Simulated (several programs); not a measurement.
Many methods on one cell: ZnSiP₂ (ordering on zincblende)

ZnSiP₂, ordered on the zincblende lattice (R3m) with 4 atoms a cell, relaxed with r2SCAN in the unnamed code, was computed with several methods. Space group R3m (No. 160), trigonal; a = 3.785 Å, c = 18.494 Å in the conventional setting, 19.12 Å³ an atom. Around Zn lie 4 P at 2.28–2.43 Å; around Si lie 4 P at 2.17–2.37 Å; around P lie 1 Si at 2.17 Å and 3 Zn at 2.28 Å; around P lie 3 Si at 2.37 Å and 1 Zn at 2.43 Å. Spin-unpolarised throughout. Whether this structure exists isn't addressed.

Space group R3m:H (No. 160). a = 3.785 Å, b = 3.785 Å, c = 18.494 Å, α = 90.00°, β = 90.00°, γ = 120.00°
```csv
atom,site,symmetry,x,y,z
Zn,3a,3m,0.6667,0.3333,0.3266
Si,3a,3m,0.3333,0.6667,0.1743
P,3a,3m,0.3333,0.6667,0.2913
P,3a,3m,0.0000,0.0000,0.1244
```

Gaps and times are for a single point on this cell; volume and bulk modulus come from each method's own relaxation or energy curve at fixed shape, which is too stiff where a cell has free coordinates or axes. Times are rough, from shared hosts (Arm Neoverse N1). A double dagger marks a value from a curve with shape and coordinates held. PM7 (MOPAC), GFN1-xTB (tblite), GFN2-xTB (tblite) treat a cluster of cells at its zone centre, which samples few k points: where these miss a band edge, the gap comes out too large for that reason alone. Gaps from k meshes are read at a limited set of points (mesh, symmetry points, PBE's band edges), so each method's own least gap may be somewhat smaller. xTB and the PM methods were fitted mostly to molecules, and can miss a solid's gap by electronvolts. Minimal bases can be far off for gaps. Times of the plane-wave ladder aren't listed, since it ran on unlike processors and cards. d marks a direct gap, i an indirect one (no mark: not told apart), a dash a value that wasn't computed or didn't pass its checks.

```json
{"method": "PBEsol", "kind": "semilocal", "gap (eV)": "–", "own volume (Å³/atom)": "18.87", "bulk modulus (GPa)": "–", "atoms computed": "4", "processor time": "–"}
{"method": "light PBE (260 eV and a coarse mesh)", "kind": "light plane-wave", "gap (eV)": "overlap 0.18", "own volume (Å³/atom)": "–", "bulk modulus (GPa)": "–", "atoms computed": "4", "processor time": "3.4 s"}
{"method": "GFN1-xTB (tblite)", "kind": "tight binding", "gap (eV)": "1.57", "own volume (Å³/atom)": "20.66‡", "bulk modulus (GPa)": "79‡", "atoms computed": "cluster", "processor time": "–"}
{"method": "PBE", "kind": "semilocal", "gap (eV)": "overlap 0.30", "own volume (Å³/atom)": "19.58", "bulk modulus (GPa)": "79‡", "atoms computed": "4", "processor time": "–"}
{"method": "GFN2-xTB (tblite)", "kind": "tight binding", "gap (eV)": "1.59", "own volume (Å³/atom)": "–", "bulk modulus (GPa)": "–", "atoms computed": "cluster", "processor time": "–"}
{"method": "LDA", "kind": "semilocal", "gap (eV)": "overlap 0.36", "own volume (Å³/atom)": "18.42", "bulk modulus (GPa)": "–", "atoms computed": "4", "processor time": "–"}
{"method": "PBE/single zeta (GPAW)", "kind": "small basis", "gap (eV)": "overlap 0.20", "own volume (Å³/atom)": "–", "bulk modulus (GPa)": "–", "atoms computed": "4", "processor time": "–"}
{"method": "PBE/SZV (CP2K)", "kind": "small basis", "gap (eV)": "0", "own volume (Å³/atom)": "–", "bulk modulus (GPa)": "–", "atoms computed": "4", "processor time": "–"}
{"method": "r2SCAN", "kind": "semilocal", "gap (eV)": "overlap 0.14", "own volume (Å³/atom)": "19.12", "bulk modulus (GPa)": "91‡", "atoms computed": "4", "processor time": "–"}
{"method": "PM7 (MOPAC)", "kind": "semi-empirical", "gap (eV)": "2.93", "own volume (Å³/atom)": "–", "bulk modulus (GPa)": "–", "atoms computed": "cluster", "processor time": "–"}
{"method": "PBE/DZVP (CP2K)", "kind": "small basis", "gap (eV)": "overlap 0.28", "own volume (Å³/atom)": "19.70‡", "bulk modulus (GPa)": "79‡", "atoms computed": "4", "processor time": "–"}
{"method": "PBE0", "kind": "hybrid", "gap (eV)": "0.87 i", "own volume (Å³/atom)": "–", "bulk modulus (GPa)": "–", "atoms computed": "4", "processor time": "–"}
{"method": "HSE06", "kind": "hybrid", "gap (eV)": "0.22 i", "own volume (Å³/atom)": "–", "bulk modulus (GPa)": "–", "atoms computed": "4", "processor time": "–"}
```

HSE06 is only a yardstick of convenience, and nearness to it can be luck.

Volumes against r2SCAN's: PBEsol -1.3 %, PBE +2.4 %, LDA -3.7 %.

With PBE and r2SCAN the bands overlap or touch, or nearly. Semilocal functionals can close a real gap, so this doesn't show a metal; small gaps of other methods may in turn close between the points read or with spin-orbit coupling, and the solid may be a semimetal.
